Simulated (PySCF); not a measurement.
# SnCl2 (SMILES [Cl][Sn][Cl]): QCISD(T)/STO-3G

What is the energy change on altering one bond length of SnCl2 at QCISD(T)/STO-3G? Input form: a Python script.

Program for the calculation: PySCF 2.14.0.

12 further runs of the same task are left out: 3 that didn't finish, 9 set aside as unsound or not needed.

### 1 Starting point

SnCl2: 3 atoms, total charge 0, spin state singlet. As SMILES, `[Cl][Sn][Cl]`. The shape is that of a PBE0-D4/def2-TZVP optimisation.

Bond lengths: Cl1–Sn2 2.363 Å, Sn2–Cl3 2.363 Å. Angles: Cl1–Sn2–Cl3 98.4°.

### 2 A single-point energy at QCISD(T)/STO-3G

job.py

```python
# [Cl][Sn][Cl]
from pyscf import gto, scf, cc

molecule = gto.Mole()
molecule.atom = 'Cl 1.154200 1.220700 0.756000; Sn -0.796900 0.518900 -0.376600; Cl -0.368200 -1.804500 -0.392600'
molecule.max_memory = 1860
molecule.spin = 0
molecule.basis = 'sto-3g'
molecule.verbose = 3
molecule.build()

hf = scf.RHF(molecule)
hf.conv_tol = 1e-10
hf.kernel()
if not hf.converged:
    hf = hf.newton().run(hf.mo_coeff, hf.mo_occ)

mycc = cc.QCISD(hf, frozen=28)
mycc.kernel()
e_t = mycc.qcisd_t()
e_final = mycc.e_tot + e_t
print('E(%s) = %.9f' % ('QCISD(T)', e_final))
```

Run with:

```bash
OMP_NUM_THREADS=1 python job.py
```

The program printed:

```text
converged SCF energy = -6872.58802421055
E(QCISD) = -6872.631398014946  E_corr = -0.04337380439389935
QCISD(T) correction = -0.00155847376936348
E(QCISD(T)) = -6872.632956489
```

It took 0.5 s on 1 thread of AMD EPYC 9R45 (Zen 5), shared host; peak memory 0.11 GiB.

### 3 The distorted shape, same level

calc.py

```python
from pyscf import gto, scf, cc

mol = gto.Mole()
mol.atom = '''
Cl     0.811242     3.079407     0.768800
Sn    -1.139858     2.377607    -0.363800
Cl    -0.368200    -1.804500    -0.392600
'''
mol.basis = 'sto-3g'
mol.max_memory = 1860
mol.charge = 0
mol.verbose = 3
mol.spin = 0
mol.build()

hf = scf.RHF(mol)
hf.conv_tol = 1e-10
hf.kernel()
if not hf.converged:
    hf = hf.newton().run(hf.mo_coeff, hf.mo_occ)

mycc = cc.QCISD(hf, frozen=28)
mycc.kernel()
e_t = mycc.qcisd_t()
e_tot = mycc.e_tot + e_t
print('Final energy', e_tot)
```

Run with:

```bash
OMP_NUM_THREADS=1 python calc.py
```

The program printed:

```text
converged SCF energy = -6872.37989441704
E(QCISD) = -6872.472391337384  E_corr = -0.09249692033963246
QCISD(T) correction = -9.57794376232781e-05
Final energy -6872.472487116821
```

Run time: 0.58 s. Hardware: 1 thread of AMD EPYC 9R45 (Zen 5), shared host; peak memory 0.11 GiB.

### 4 Summary of results

Level: QCISD(T)/STO-3G, 28 core orbitals frozen.

| quantity | value |
| --- | --- |
| first shape: total energy | -6872.63296 Eh |
| first shape: dipole moment (Hartree–Fock density) | 3.75 D |
| first shape: HOMO energy (Hartree–Fock orbitals) | -7.10 eV |
| first shape: LUMO energy (Hartree–Fock orbitals) | 2.76 eV |
| first shape: HOMO–LUMO gap (Hartree–Fock orbitals) | 9.86 eV |
| first shape: correlation energy (28 core orbitals frozen) | -44.9 mEh |
| first shape: (T) correction | -1.56 mEh |
| first shape: T1 diagnostic | 0.010 |
| distorted shape: total energy | -6872.47249 Eh |
| distorted shape: dipole moment (Hartree–Fock density) | 13.56 D |
| distorted shape: HOMO energy (Hartree–Fock orbitals) | -4.02 eV |
| distorted shape: LUMO energy (Hartree–Fock orbitals) | 0.41 eV |
| distorted shape: HOMO–LUMO gap (Hartree–Fock orbitals) | 4.43 eV |
| distorted shape: correlation energy (28 core orbitals frozen) | -92.6 mEh |
| distorted shape: (T) correction | -0.10 mEh |
| distorted shape: T1 diagnostic | 0.123 |
| energy change with the Sn2–Cl3 bond stretched from 2.363 to 4.253 Å | 4.367 eV |

**Reading.** One bond (distorted shape) is far stretched, which a spin-restricted single reference describes badly; perturbation theory on it can break down and give far too much correlation. With the Sn2–Cl3 bond stretched from 2.363 to 4.253 Å the energy rises by 4.37 eV (101 kcal/mol). The first shape isn't relaxed at this level, so the change isn't measured from a minimum. A restricted reference can't describe the breaking bond well at this length. The minimal basis adds a large error of its own. Mulliken charges (first shape) of the mean-field density run from -0.46 on Cl1 to +0.92 on Sn2. The triples (first shape) make up 3.5 % of the correlation energy. Relativity is left out (first shape) although the molecule holds a heavy atom. The T1 diagnostic (distorted shape) of 0.123 is above the customary mark for such species, so a single reference may not serve.
